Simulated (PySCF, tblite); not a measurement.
**C4H7BrO: geometry, infrared bands and NMR shifts**

Wanted: the infrared bands and NMR shifts of C4H7BrO (`CO/C=C/CBr`), by calculation.

Programs: tblite 0.8.0 and PySCF 2.14.0, with density-fitted response routines of our own. Each step states its level of theory. These are calculated values for one molecule in the gas phase, unless marked as measured. Atoms count from 0, in the outputs and in this text.

## 1. The molecule as given

13 atoms, charge 0, multiplicity 1; geometry from: force field or distance geometry start.

Bonds of the start (Å): C0–O1 1.42, O1–C2 1.38, C2–C3 1.32, C3–C4 1.49, C4–Br5 1.94, C0–H6 1.10, C0–H7 1.09, C0–H8 1.09, C2–H9 1.08, C3–H10 1.09, C4–H11 1.09, C4–H12 1.09.

## 2. Relaxing the molecule with GFN2-xTB

The job: settings as JSON, then the geometry in Å.

```
{"job": {"kind": "relax", "xc": "GFN2-xTB", "basis": "xTB"}, "charge": 0, "multiplicity": 1}
C     -2.208400     0.233300    -0.152900
O     -1.459700     0.229700    -1.363500
C     -0.097200     0.032800    -1.235500
C      0.628400    -0.156300    -0.143500
C      2.105800    -0.367400    -0.158800
Br     2.931800     1.059400     0.859700
H     -3.263700     0.408700    -0.422500
H     -2.144800    -0.723800     0.366100
H     -1.894400     1.048600     0.506900
H      0.327700     0.071600    -2.227500
H      0.160400    -0.206100     0.842900
H      2.383800    -1.313100     0.308600
H      2.525900    -0.317100    -1.162600
```

Command:

```bash
> OMP_NUM_THREADS=1 python probes_run.py task.json out
```

One launch serves the whole session: the jobs run in the order shown.

Log:

```text
step      E/eV     max force
  0    -551.01969    1.260
  1    -551.05705    0.893
  2    -551.07232    0.327
  3    -551.07986    0.200
  4    -551.08425    0.130
  5    -551.08644    0.120
  6    -551.08801    0.083
  7    -551.08891    0.076
  8    -551.08972    0.069
  9    -551.09041    0.082
 10    -551.09095    0.068
 11    -551.09131    0.064
 12    -551.09164    0.050
 13    -551.09204    0.070
 14    -551.09247    0.071
 15    -551.09281    0.054
 16    -551.09306    0.048
 17    -551.09329    0.053
 18    -551.09357    0.077
 19    -551.09386    0.070
 20    -551.09409    0.037
 21    -551.09427    0.038
 22    -551.09445    0.047
 23    -551.09469    0.068
 24    -551.09498    0.069
 25    -551.09531    0.049
 26    -551.09566    0.057
 27    -551.09603    0.054
 28    -551.09638    0.052
 29    -551.09672    0.050
 30    -551.09707    0.059
 31    -551.09753    0.064
 32    -551.09807    0.057
 33    -551.09852    0.065
 34    -551.09878    0.049
 35    -551.09890    0.031
 36    -551.09898    0.026
 37    -551.09907    0.029
 38    -551.09915    0.029
 39    -551.09923    0.024
 40    -551.09932    0.024
 41    -551.09943    0.028
 42    -551.09954    0.028
 43    -551.09963    0.023
 44    -551.09969    0.026
 45    -551.09976    0.027
 46    -551.09988    0.026
 47    -551.10002    0.032
 48    -551.10014    0.031
 49    -551.10022    0.024
 50    -551.10028    0.019
 51    -551.10033    0.017
 52    -551.10036    0.014
 53    -551.10038    0.009
```

Step by step: (not every step is listed)

```csv
step,energy from step 0 (eV),largest force (eV/Å)
0,0.0000,1.2599
1,-0.0374,0.8931
2,-0.0526,0.3268
3,-0.0602,0.2004
4,-0.0646,0.1300
5,-0.0668,0.1201
6,-0.0683,0.0825
7,-0.0692,0.0760
8,-0.0700,0.0686
12,-0.0720,0.0496
16,-0.0734,0.0479
20,-0.0744,0.0373
24,-0.0753,0.0689
28,-0.0767,0.0522
32,-0.0784,0.0571
36,-0.0793,0.0258
40,-0.0796,0.0241
44,-0.0800,0.0256
48,-0.0805,0.0306
49,-0.0805,0.0241
50,-0.0806,0.0194
51,-0.0806,0.0169
52,-0.0807,0.0136
53,-0.0807,0.0086
```

Distances of close pairs at the start and the end, largest changes first:

```csv
bond,before (Å),after (Å),change (Å)
C4–Br5,1.938,1.993,+0.055
O1–C2,1.383,1.344,-0.039
C3–C4,1.492,1.476,-0.016
C0–H6,1.103,1.088,-0.015
C3–H10,1.093,1.079,-0.014
C0–O1,1.423,1.410,-0.013
C2–C3,1.325,1.332,+0.007
C0–H7,1.091,1.094,+0.004
```

The next job starts from the end point, and lists it.

## 3. Vibrational analysis with GFN2-xTB

The job: settings as JSON, then the geometry in Å.

```
{"job": {"kind": "ir", "xc": "GFN2-xTB", "basis": "xTB"}, "charge": 0, "multiplicity": 1}
C     -2.209120     0.228307    -0.162463
O     -1.422567     0.298111    -1.331028
C     -0.099306     0.096525    -1.209806
C      0.596545    -0.222412    -0.119956
C      2.061976    -0.398200    -0.152468
Br     2.986730     1.174594     0.650035
H     -3.231070     0.432503    -0.475951
H     -2.156142    -0.766711     0.289620
H     -1.892563     0.976594     0.570200
H      0.381833     0.204926    -2.174237
H      0.130406    -0.314887     0.849036
H      2.396504    -1.240655     0.449696
H      2.452387    -0.468210    -1.165204
```

Log:

```text
mode    cm-1     km/mol
  1      63.7      3.77
  2      78.2      3.53
  3     203.0      3.77
  4     230.6      1.18
  5     280.5      5.47
  6     318.6      1.41
  7     372.6      1.29
  8     549.1     11.11
  9     613.3     33.31
 10     742.3      8.26
 11     857.8     10.85
 12     972.3     28.61
 13     982.2     26.55
 14    1082.5     23.82
 15    1121.2      2.90
 16    1126.2      1.98
 17    1168.5     31.14
 18    1206.0    100.25
 19    1208.1    132.30
 20    1279.8     20.24
 21    1295.6      3.28
 22    1398.7      0.65
 23    1429.5      2.53
 24    1464.6      7.67
 25    1478.8      8.08
 26    1697.6    341.34
 27    2942.6     32.49
 28    2955.7     20.43
 29    2999.6      5.57
 30    3013.4      5.83
 31    3034.7     10.59
 32    3056.6     16.05
 33    3101.8     18.21
```

The strongest bands and the atoms that carry them (share of the mass-weighted mode):

```csv
cm⁻¹,km/mol,atoms
613,33.3,"O1 36 %, C2 19 %, C4 17 %"
972,28.6,"H9 32 %, H10 20 %, C0 16 %, C2 12 %"
982,26.6,"H9 28 %, C0 21 %, H10 17 %, O1 11 %"
1168,31.1,"C3 15 %, H11 14 %, H6 14 %, H12 13 %"
1206,100.2,"O1 37 %, C2 21 %, H10 12 %"
1208,132.3,"H11 44 %, H12 36 %"
1698,341.3,"C2 50 %, C3 43 %"
2943,32.5,"H7 56 %, H8 35 %"
```

## 4. Nuclear shieldings: PBE0/pcSseg-1

The job, as its differences from that of step 3:

```diff
@@ -1,2 +1,2 @@
-{"job": {"kind": "ir", "xc": "GFN2-xTB", "basis": "xTB"}, "charge": 0, "multiplicity": 1}
+{"job": {"kind": "nmr", "xc": "PBE0", "basis": "pcSseg-1"}, "charge": 0, "multiplicity": 1}
 C     -2.209120     0.228307    -0.162463
```

Level: GIAO PBE0/pcSseg-1 NMR shielding, non-relativistic, gas phase.

Log:

```text
coarse grid: 50536 points
cycle   1  E = -2805.0645596461  dE = -5.373e-01  |g| = 8.052e-01  |ddm| = 3.180e+00
cycle   2  E = -2805.0410662283  dE =  2.349e-02  |g| = 6.868e-01  |ddm| = 8.226e-01
cycle   3  E = -2805.1015242988  dE = -6.046e-02  |g| = 2.745e-01  |ddm| = 6.499e-01
cycle   4  E = -2805.1137674399  dE = -1.224e-02  |g| = 6.202e-02  |ddm| = 2.030e-01
cycle   5  E = -2805.1144589341  dE = -6.915e-04  |g| = 2.239e-02  |ddm| = 6.159e-02
cycle   6  E = -2805.1145808474  dE = -1.219e-04  |g| = 4.314e-03  |ddm| = 2.082e-02
cycle   7  E = -2805.1145849838  dE = -4.136e-06  |g| = 1.054e-03  |ddm| = 4.502e-03
final grid: 106720 points
cycle   8  E = -2805.1146678813  dE =  8.998e-08  |g| = 1.285e-03  |ddm| = 2.343e-03
cycle   9  E = -2805.1146675344  dE =  3.468e-07  |g| = 1.735e-03  |ddm| = 2.577e-03
cycle  10  E = -2805.1146682787  dE = -7.443e-07  |g| = 2.447e-04  |ddm| = 1.534e-03
cycle  11  E = -2805.1146682937  dE = -1.502e-08  |g| = 2.750e-05  |ddm| = 2.202e-04
cycle  12  E = -2805.1146682938  dE = -1.260e-10  |g| = 1.049e-05  |ddm| = 3.190e-05
converged SCF energy = -2805.1146682938

GIAO shielding tensors (ppm)
atom      isotropic    diamagn.    paramagn.     s11        s22        s33       span
  0 C      130.648     247.552    -116.905    100.580    112.350    179.013     78.433
  1 O      215.796     393.304    -177.508     97.110    231.440    318.838    221.727
  2 C       26.121     251.260    -225.140    -72.561     56.537     94.386    166.946
  3 C       82.144     259.080    -176.936     -4.209     84.031    166.611    170.820
  4 C      140.239     243.805    -103.566    102.477    147.574    170.667     68.190
  5 Br    2115.222    3122.384   -1007.162   1412.947   1902.277   3030.443   1617.497
  6 H       27.601      27.918      -0.316     23.572     26.068     33.164      9.591
  7 H       28.209      30.423      -2.214     25.122     26.180     33.325      8.203
  8 H       28.145      30.554      -2.409     24.951     26.540     32.943      7.992
  9 H       24.807      30.672      -5.865     21.608     23.847     28.966      7.358
 10 H       26.843      34.040      -7.197     23.303     25.781     31.445      8.142
 11 H       27.313      27.837      -0.523     20.520     26.688     34.733     14.213
 12 H       27.632      28.410      -0.778     21.322     27.002     34.572     13.250
```

Run time: 32 s. Hardware: 1 thread of Arm Neoverse N1, shared host; peak memory 0.81 GiB.

The references, computed at this level on geometries of the same kind, shield at (ppm): 1H TMS 31.72, 13C TMS 186.9, 17O H2O 336.1, 79Br HBr 2622. Their shielding less the atom's gives the shift. The references are single molecules in the gas phase, so shifts against H2O, NH3, PH3, H3PO4 or CFCl3 are not on the usual liquid scales and can be off by tens of ppm. Atoms listed in one row are averaged.

```csv
atoms,environment,σ (ppm),δ (ppm),δ scaled to CDCl3
C2,alkene carbon bearing oxygen,26.1,160.8,155.0
C3,β carbon of an enol-ether or enamine type C=C,82.1,104.8,100.4
C0,methyl carbon bonded to O,130.6,56.3,53.0
C4,allylic sp3 CH2 bonded to Br,140.2,46.7,28.8
H9,hydrogen on an alkene carbon bearing oxygen,24.81,6.91,6.62
H10,hydrogen on a β carbon of an enol-ether or enamine type C=C,26.84,4.87,4.70
"H11, H12",hydrogen on an allylic sp3 CH2 bonded to Br,27.47,4.24,4.11
"H6, H7, H8",hydrogen on a methyl carbon bonded to O,27.98,3.73,3.62
O1,ether oxygen,215.8,120.3,–
Br5,bromine bonded to C,2115,507,–
```

The scaled column applies a straight-line fit of computed shieldings to shifts measured in CDCl3, with any fitted terms for Cl, Br or S neighbours (root-mean-square error 0.16 ppm for H, 1.9 ppm for C).

The run also stored atomic charges by several schemes (e):

```csv
atoms,Mulliken,IAO,Hirshfeld,ESP fit
C0,-0.05,-0.21,-0.03,0.01
O1,-0.46,-0.31,-0.10,-0.31
C2,0.23,0.08,0.04,0.09
C3,-0.28,-0.26,-0.10,-0.14
C4,-0.16,-0.27,-0.04,-0.63
Br5,-0.21,-0.12,-0.11,-0.11
```

Mayer bond orders: C0–O1 0.90, O1–C2 1.07, C2–C3 1.76, C3–C4 1.07, C4–Br5 0.96.

## 5. What came out

```
                                                              quantity                         value
                             strongest single infrared mode (GFN2-xTB)         1698 cm⁻¹, 341 km/mol
                                          zero-point energy (GFN2-xTB)                 63.4 kcal/mol
                                13C shifts against TMS (PBE0/pcSseg-1)  160.8, 104.8, 56.3, 46.7 ppm
1H shifts against TMS (PBE0/pcSseg-1, means over atoms taken as alike)    6.91, 4.87, 4.24, 3.73 ppm
                                17O shifts against H2O (PBE0/pcSseg-1)                     120.3 ppm
                               79Br shifts against HBr (PBE0/pcSseg-1)                       507 ppm
```

What this shows: Relaxing lowered the energy by 0.081 eV in 53 steps; the close pair that moved most is C4–Br5, from 1.938 to 1.993 Å. No mode is imaginary among the 33: a minimum at this level. The strongest single mode, at 1698 cm⁻¹, moves mainly C2 and C3. GFN2-xTB is a fitted tight-binding method: band positions and strengths are rough. Its intensities can rank the bands wrongly. C4 stands next to heavy halogen, whose spin-orbit shielding this run leaves out, so the computed shift lies too far downfield, most of all for carbon beside Br or I. The most deshielded carbon is C2 (alkene carbon bearing oxygen), at 160.8 ppm: an sp2 carbon further deshielded by the attached heteroatom. H9 (hydrogen on an alkene carbon bearing oxygen) lies farthest downfield among hydrogen, at 6.91 ppm; olefinic region. At PBE0/pcSseg-1: The largest span, 1617 ppm, is at Br5, where the paramagnetic term is -1007 ppm. Spin-orbit coupling is left out, which matters for shieldings and couplings at and beside the heavy atoms.
